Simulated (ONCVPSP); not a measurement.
# Pseudopotential generation for Cu: ONCV, LDA (Perdew-Wang 92)

Aim: build the potential from the settings below, then test how well it stands in for the atom: other configurations, scattering, ghost states and the plane-wave cutoff that it needs.

Program: ONCVPSP 4.0.1.1 (patched build). Reference atom: LDA (Perdew-Wang 92), scalar-relativistic, spherical and spin-unpolarised. All values are calculated.

## 1. Settings

Typed settings, in words:

| Property | Result |
| --- | --- |
| element | copper (Cu, Z = 29) |
| type | optimised norm-conserving Vanderbilt (ONCV) |
| frozen core | [Ar] |
| valence charge | 11 |
| reference configuration | 3d10 4s1 |
| partial waves | 4s: rc 2.40 bohr, ncon 4, nbas 7, qcut 2.4 1/bohr, 2 projectors, debl 3.2 Ha; p scattering state at 0.07 Ha: rc 2.00 bohr, ncon 4, nbas 8, qcut 3.7 1/bohr, 3 projectors, debl 2.3 Ha; 3d: rc 1.15 bohr, ncon 3, nbas 8, qcut 16.6 1/bohr, 2 projectors, debl 1.5 Ha |
| local potential | polynomial inside 0.90 bohr (lpopt 5, dvloc0 -1 Ha) |
| core correction | not asked for |

The outer shells as boxes (Hund's rule for the drawing; the calculation is spin-unpolarised):

```
[Ar] core
3d [↑↓][↑↓][↑↓][↑↓][↑↓]
4s [↑ ]
```

## 2. Generation

The input, Cu.dat:

```
# ATOM AND REFERENCE CONFIGURATION
# atsym  z   nc   nv     iexc    psfile
  Cu 29.00    5    2  -001012      upf
#
#   n    l    f
    1    0    2.00
    2    0    2.00
    2    1    6.00
    3    0    2.00
    3    1    6.00
    3    2   10.00
    4    0    1.00
#
# PSEUDOPOTENTIAL AND OPTIMIZATION
# lmax
    2
#
#   l,   rc,      ep,       ncon, nbas, qcut
    0    2.40    0.00    4    7    2.40
    1    2.00    0.07    4    8    3.70
    2    1.15    0.00    3    8   16.60
#
# LOCAL POTENTIAL
# lloc, lpopt,  rc(5),   dvloc0
    4    5    0.90   -1.00
#
# VANDERBILT-KLEINMAN-BYLANDER PROJECTORs
# l, nproj, debl
    0    2    3.20
    1    3    2.30
    2    2    1.50
#
# MODEL CORE CHARGE
# icmod, fcfact, rcfact
    0    0.00    0.00
#
# LOG DERIVATIVE ANALYSIS
# epsh1, epsh2, depsh
   -2.00    5.00    0.02
#
# OUTPUT GRID
# rlmax, drl
    6.00    0.01
#
# TEST CONFIGURATIONS
# ncnf
    4
# nvcnf
#   n    l    f
    2
    3    2   10.00
    4    0    0.00
#
    2
    3    2    9.00
    4    0    0.00
#
    2
    3    2    8.00
    4    0    0.00
#
    3
    3    2    9.00
    4    0    1.00
    4    1    1.00
#
```

The run is started by

```bash
oncvpsp.x < Cu.dat > Cu.out
```

What the program wrote to Cu.out (without the consistency checks and plot data):

```text
ONCVPSP  (Optimized Norm-Conservinng Vanderbilt PSeudopotential)
scalar-relativistic version 4.0.1.1, modified

#   n    l    f        energy (Ha)
    1    0    2.00    -3.2461996E+02
    2    0    2.00    -3.8968717E+01
    2    1    6.00    -3.3678021E+01
    3    0    2.00    -4.1949477E+00
    3    1    6.00    -2.6471307E+00
    3    2   10.00    -1.9566612E-01
    4    0    1.00    -1.7853985E-01

Reference configufation results
  iterations    39
  all-electron total energy (Ha)   -1.65226354D+03

Begin loop to  construct optimized pseudo wave functions
and semi-local pseudopoentials for all angular momenta

   Wellstate for l =  0  n =  7
     eigenvalue =   3.0215
     asymptotic potential =   3.5215
     half-point radius =  4.5876

Calculating optimized projector #   1

 for l=   0

    Fraction of norm inside rc  0.391937
    Optimizing pswf for qcut=   2.41 a_B^-1,  ecut=   2.90 Ha
    Residual kinetic energy error=  4.52D-03 Ha

    Energy error per electron        Cutoff
         Ha          eV             Ha
         0.01000     0.27211        2.07
         0.00100     0.02721        8.96
         0.00010     0.00272       19.42
         0.00001     0.00027       23.33

Calculating optimized projector #   2

 for l=   0

    Fraction of norm inside rc  0.141285
    Optimizing pswf for qcut=   2.41 a_B^-1,  ecut=   2.90 Ha
    Residual kinetic energy error=  2.16D-01 Ha

    Energy error per electron        Cutoff
         Ha          eV             Ha
         0.01000     0.27211       11.60
         0.00100     0.02721       26.06
         0.00010     0.00272       30.49
         0.00001     0.00027       35.86

   Wellstate for l =  1  n =  4
     eigenvalue =   0.0700
     asymptotic potential =   0.5700
     half-point radius =  4.9607

   Wellstate for l =  1  n =  6
     eigenvalue =   2.3700
     asymptotic potential =   2.8700
     half-point radius =  4.1052

   Wellstate for l =  1  n =  7
     eigenvalue =   4.6700
     asymptotic potential =   5.1700
     half-point radius =  3.8122

Calculating optimized projector #   1

 for l=   1

    Fraction of norm inside rc  0.157629
    Optimizing pswf for qcut=   3.69 a_B^-1,  ecut=   6.82 Ha
    Residual kinetic energy error=  5.79D-05 Ha

    Energy error per electron        Cutoff
         Ha          eV             Ha
         0.01000     0.27211        1.08
         0.00100     0.02721        3.82
         0.00010     0.00272        6.40
         0.00001     0.00027       19.11

Calculating optimized projector #   2

 for l=   1

    Fraction of norm inside rc  0.143098
    Optimizing pswf for qcut=   3.69 a_B^-1,  ecut=   6.82 Ha
    Residual kinetic energy error=  7.82D-03 Ha

    Energy error per electron        Cutoff
         Ha          eV             Ha
         0.01000     0.27211        6.66
         0.00100     0.02721       54.82
         0.00010     0.00272       68.04
         0.00001     0.00027       87.77

Calculating optimized projector #   3

 for l=   1

    Fraction of norm inside rc  0.106262
    Optimizing pswf for qcut=   3.69 a_B^-1,  ecut=   6.82 Ha
    Residual kinetic energy error=  1.13D-01 Ha

    Energy error per electron        Cutoff
         Ha          eV             Ha
         0.01000     0.27211       22.75
         0.00100     0.02721       74.47
         0.00010     0.00272       87.63
         0.00001     0.00027      108.43

   Wellstate for l =  2  n =  4
     eigenvalue =   1.3043
     asymptotic potential =   1.8043
     half-point radius =  2.6300

Calculating optimized projector #   1

 for l=   2

    Fraction of norm inside rc  0.680143
    Optimizing pswf for qcut=  16.60 a_B^-1,  ecut= 137.73 Ha
    Residual kinetic energy error=  8.94D-06 Ha

    Energy error per electron        Cutoff
         Ha          eV             Ha
         0.01000     0.27211       76.31
         0.00100     0.02721       92.71
         0.00010     0.00272      107.15
         0.00001     0.00027      127.55

Calculating optimized projector #   2

 for l=   2

    Fraction of norm inside rc  0.118735
    Optimizing pswf for qcut=  16.60 a_B^-1,  ecut= 137.73 Ha
    Residual kinetic energy error=  8.67D-09 Ha

    Energy error per electron        Cutoff
         Ha          eV             Ha
         0.01000     0.27211       69.82
         0.00100     0.02721       87.37
         0.00010     0.00272      101.51
         0.00001     0.00027      113.59

Construct Vanderbilt / Kleinmman-Bylander projectors

B matrix Hermiticity error, ll=   0
   1   2    9.1098E-05

  Orthonormal projector coefficients  1.1653E+01  1.3932E+00

B matrix Hermiticity error, ll=   1
   1   2   -8.3996E-05
   1   3    1.3628E-04
   2   3    1.1768E-04

  Orthonormal projector coefficients  1.5284E+03  6.7010E+00  7.5927E-01

B matrix Hermiticity error, ll=   2
   1   2    2.1720E-04

  Orthonormal projector coefficients -1.2868E+01 -2.3244E+00

Pseudoatom total energy  -49.198181

Diagnostic tests using Vanderbilt-Kleinman-Bylander pseudopotentials
  1 or more projectors used as specified by nproj input data

   l    rcore       rmatch      e in        delta e   norm test  slope test

   0   2.4020046   2.4749346  -0.1785398  -0.0000005   1.0000189   1.0000285
   0   2.4020046   2.4749346   3.0214601   0.0000444   1.0001187   1.0001187

   1   2.0074023   2.0683513   0.0700000   0.0000023   1.0000776   1.0000776
   1   2.0074023   2.0683513   2.3700000   0.0000005   1.0001874   1.0001874
   1   2.0074023   2.0683513   4.6700000   0.0000895   1.0003386   1.0003386

   2   1.1508592   1.1858018  -0.1956661  -0.0000068   1.0001326   1.0001338
   2   1.1508592   1.1858018   1.3043339  -0.0000056   1.0003230   1.0003230

 Testing for bound ghosts
   n   l    E NL Schr. Eq   E Basis Diag.   E Cutoff

       0                       -1.410930     32.38  WARNING - GHOST(-)
   1   0       -0.178540       -0.174966     32.38

   2   1       -0.028734        0.030515     97.36

   3   2       -0.195673       -0.183274    260.00

 Testing for highly-localized positive-energy ghosts
       l    <radius>/rc     E Basis Diag.   E Cutoff

       1        0.302540        5.155329     97.36  WARNING - GHOST(+)

       1        0.342567       36.293729     97.36  WARNING - GHOST(+)

       1        0.678934     1549.287629     97.36  WARNING - GHOST(+)

Test configuration 0

   n   l     f        eae           eps        diff
   1   0  2.0000 -324.61996195
   2   0  2.0000  -38.96871653
   2   1  6.0000  -33.67802090
   3   0  2.0000   -4.19494765
   3   1  6.0000   -2.64713068
   3   2 10.0000   -0.19566612   -0.19567288   -6.75D-06
   4   0  1.0000   -0.17853985   -0.17854035   -5.00D-07

    Total energies and differences
      AE_ref= -1.65226354D+03  AE_tst= -1.65226354D+03  dif=  0.00D+00
      PS_ref= -4.91981814D+01  PS_tst= -4.91981814D+01  dif= -4.97D-14
      PSP excitation error=  4.97D-14

Test configuration 1

   n   l     f        eae           eps        diff
   1   0  2.0000 -324.93950587
   2   0  2.0000  -39.27851046
   2   1  6.0000  -33.98869132
   3   0  2.0000   -4.51415194
   3   1  6.0000   -2.96742625
   3   2 10.0000   -0.51474213   -0.51433796    4.04D-04

    Total energies and differences
      AE_ref= -1.65226354D+03  AE_tst= -1.65195377D+03  dif=  3.10D-01
      PS_ref= -4.91981814D+01  PS_tst= -4.88882707D+01  dif=  3.10D-01
      PSP excitation error= -1.48D-04

Test configuration 2

   n   l     f        eae           eps        diff
   1   0  2.0000 -325.56606652
   2   0  2.0000  -39.91728589
   2   1  6.0000  -34.62600406
   3   0  2.0000   -5.13741963
   3   1  6.0000   -3.58579148
   3   2  9.0000   -1.10195248   -1.10450565   -2.55D-03

    Total energies and differences
      AE_ref= -1.65226354D+03  AE_tst= -1.65115671D+03  dif=  1.11D+00
      PS_ref= -4.91981814D+01  PS_tst= -4.80906368D+01  dif=  1.11D+00
      PSP excitation error= -7.15D-04

Test configuration 3

psatom: WARNING lschvkbb convergence error n,l,iter=   3   2   3
ea(ii),et,emin,emax -1.956729E-01 -2.152402E-01 -2.152402E-01 -2.152402E-01
run_config: WARNING for fully non-local PS atom, stg. 1
 WARNING no output for configuration 4

Test configuration 4

   n   l     f        eae           eps        diff
   1   0  2.0000 -324.88816512
   2   0  2.0000  -39.25427274
   2   1  6.0000  -33.96159355
   3   0  2.0000   -4.46515840
   3   1  6.0000   -2.91295545
   3   2  9.0000   -0.43497308   -0.43967418   -4.70D-03
   4   0  1.0000   -0.27092624   -0.27149644   -5.70D-04
   4   1  1.0000   -0.08295771   -0.08227863    6.79D-04

    Total energies and differences
      AE_ref= -1.65226354D+03  AE_tst= -1.65200840D+03  dif=  2.55D-01
      PS_ref= -4.91981814D+01  PS_tst= -4.89411705D+01  dif=  2.57D-01
      PSP excitation error= -1.88D-03
```

Wall time 3.6 s (1 thread of Neoverse-V2, shared host).

All-electron and pseudo partial waves u(r) = r·R(r), from the program's wave files:

| r (bohr) | 3d AE | 3d PS | 4s AE | 4s PS |
| --- | --- | --- | --- | --- |
| 0.120 | 0.1523 | 0.0457 | 0.1272 | 0.0242 |
| 0.240 | 0.5048 | 0.2893 | 0.0736 | 0.0507 |
| 0.360 | 0.7869 | 0.6706 | -0.1346 | 0.0806 |
| 0.480 | 0.9321 | 0.9644 | -0.2471 | 0.1140 |
| 0.600 | 0.9703 | 1.0529 | -0.2424 | 0.1498 |
| 0.720 | 0.9450 | 0.9974 | -0.1631 | 0.1864 |
| 0.840 | 0.8887 | 0.9050 | -0.0500 | 0.2229 |
| 0.960 | 0.8203 | 0.8224 | 0.0709 | 0.2595 |
| 1.080 | 0.7497 | 0.7496 | 0.1855 | 0.2973 |
| 1.200 | 0.6817 | 0.6817 | 0.2874 | 0.3380 |
| 1.320 | 0.6186 | 0.6185 | 0.3741 | 0.3824 |
| 1.440 | 0.5609 | 0.5608 | 0.4455 | 0.4301 |
| 1.560 | 0.5088 | 0.5087 | 0.5026 | 0.4787 |
| 1.680 | 0.4618 | 0.4617 | 0.5468 | 0.5247 |
| 1.800 | 0.4196 | 0.4196 | 0.5796 | 0.5642 |
| 1.920 | 0.3818 | 0.3817 | 0.6026 | 0.5943 |
| 2.040 | 0.3478 | 0.3477 | 0.6172 | 0.6140 |
| 2.160 | 0.3172 | 0.3171 | 0.6247 | 0.6240 |
| 2.280 | 0.2896 | 0.2896 | 0.6264 | 0.6263 |
| 2.400 | 0.2647 | 0.2647 | 0.6230 | 0.6230 |
| 2.520 | 0.2422 | 0.2422 | 0.6157 | 0.6157 |
| 2.640 | 0.2218 | 0.2218 | 0.6050 | 0.6050 |
| 2.760 | 0.2033 | 0.2033 | 0.5917 | 0.5917 |
| 2.880 | 0.1865 | 0.1865 | 0.5762 | 0.5762 |
| 3.000 | 0.1712 | 0.1712 | 0.5591 | 0.5591 |
| 3.120 | 0.1573 | 0.1573 | 0.5408 | 0.5408 |

## 3. Transferability, from the output's test configurations

1 test gave no usable energy difference (3d8 4s0).

Excitation and ionisation energies from 3d10 4s1, with the error of the potential.

```csv
valence configuration,charge,ΔE all-electron (eV),error AE − PS (meV)
3d10 4s0,+1,8.429,-4.0
3d9 4s0,+2,30.118,-19
3d9 4s1 4p1,0,6.942,-51
```

## 4. Scattering by logarithmic derivatives

Taken from the files of the generation run. The phase is arctan(r·R′/R) of the radial function R, unwrapped, with energies in Ha. A pole is an energy at which the radial function vanishes at the test radius. The pseudo phase is shifted by a multiple of π to meet the all-electron one at the reference energy. Levels narrower than the energy grid can be missing from the poles. The last column is the largest difference on the grid between −0.5 and +0.5 Ha.

| channel | radius (bohr) | reference (Ha) | poles AE | poles PS | window around the reference with phases within 0.05 rad (Ha) | largest difference near zero (rad) |
| --- | --- | --- | --- | --- | --- | --- |
| s | 2.43 | -0.18 | 0.83 | -1.40, 0.83 | above -1.4 | 0.000 |
| p | 2.03 | 0.07 | 2.53 | 2.53 | below 5.0 | 0.002 |
| d | 1.16 | -0.20 | 1.08 | 1.08 | the whole range | 0.000 |

Phases (rad) along the scan:

| E (Ha) | p AE | p PS | d AE | d PS |
| --- | --- | --- | --- | --- |
| -1.98 | 1.259 | 1.239 | 0.705 | 0.705 |
| -1.62 | 1.202 | 1.191 | 0.483 | 0.483 |
| -1.26 | 1.128 | 1.121 | 0.131 | 0.131 |
| -0.90 | 1.014 | 1.009 | -0.347 | -0.347 |
| -0.54 | 0.810 | 0.807 | -0.795 | -0.795 |
| -0.18 | 0.396 | 0.395 | -1.103 | -1.103 |
| 0.18 | -0.318 | -0.318 | -1.300 | -1.300 |
| 0.54 | -0.897 | -0.898 | -1.433 | -1.433 |
| 0.90 | -1.186 | -1.187 | -1.530 | -1.530 |
| 1.26 | -1.338 | -1.338 | -1.607 | -1.607 |
| 1.62 | -1.431 | -1.431 | -1.673 | -1.673 |
| 1.98 | -1.496 | -1.496 | -1.734 | -1.734 |
| 2.34 | -1.548 | -1.548 | -1.794 | -1.794 |
| 2.70 | -1.592 | -1.592 | -1.857 | -1.857 |
| 3.06 | -1.634 | -1.634 | -1.928 | -1.927 |
| 3.42 | -1.679 | -1.680 | -2.011 | -2.011 |
| 3.78 | -1.734 | -1.735 | -2.115 | -2.114 |
| 4.14 | -1.810 | -1.811 | -2.251 | -2.249 |
| 4.50 | -1.934 | -1.935 | -2.436 | -2.433 |
| 4.86 | -2.197 | -2.203 | -2.688 | -2.683 |

## 5. Plane-wave cutoff and ghosts

Read off the output, the cutoffs (Ha) at which the residual kinetic energy of the hardest occupied pseudo-wave falls to 1 and 0.1 mHa per electron: 93 Ha and 107 Ha.

The program's own ghost test: GHOST(-) flagged for s at -38.4 eV; GHOST(+) flagged for p at 140.3 eV, p at 987.6 eV, p at 42158.3 eV.

Cutoff (Ha) at which the first wave of each channel reaches a given error (Ha per electron):

```csv
error,s,p,d
1.0e-02,2.1,1.1,76.3
3.2e-03,3.4,1.7,85.0
1.0e-03,9.0,3.8,92.7
3.2e-04,16.9,5.2,99.6
1.0e-04,19.4,6.4,107.1
3.2e-05,21.4,7.9,114.6
1.0e-05,23.3,19.1,127.6
```

## 6. Results

| quantity | value |
| --- | --- |
| cutoffs for 1 and 0.1 mHa per electron, occupied waves | 93 Ha and 107 Ha |
| bound ghosts | s at -38.39 eV |
| GHOST(+) flags | p at 140 eV, p at 988 eV (1 near or above the test basis's cutoff) |
| largest test error (AE − PS) | -51 meV, for 3d9 4s1 4p1 (1 test unsolved) |
| largest phase difference near zero energy, channels read | 0.002 rad |

What this shows: It has a bound ghost (s), a state that the atom doesn't have, and that rules the file out. By total energies transferability is fair where solved: the largest error is 51 meV on 6.9 eV, for 3d9 4s1 4p1. Of the tests 1 gave no usable energy difference, which is a warning in itself. By its cutoff, 93 Ha for the looser tolerance, it is very hard. At the looser tolerance the 3d wave is the slowest; 4s needs 9 Ha. Near zero energy the phases of the channels with partial waves agree within 0.002 rad. The pseudo curves have a pole with no partner nearby in the atom's: s at -1.40 Ha. The program also flags highly localised states, GHOST(+) (p). All of this concerns the isolated atom, not yet a solid.
